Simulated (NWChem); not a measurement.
System: C2H6F2Si; SMILES F[Si](C)(F)C

Program: NWChem. All runs use the structure optimised with PBE0/def2-SVP. Level MN15/def2-SVP: energy and gradient on several grids; changes count from the extra-fine grid, which is no exact limit either.

| grid | size of the energy change (μHa) | largest change of a gradient component (μHa/bohr) | time, medium = 1 (rough) |
|---|---|---|---|
| xcoarse | 50000 | 2000 | about 1 |
| coarse | 500 | 500 | about 1 |
| medium | 10 | 90 | about 1 |
| fine | < 10 | 30 | about 1 |
| xfine | < 10 | < 30 | 2 |
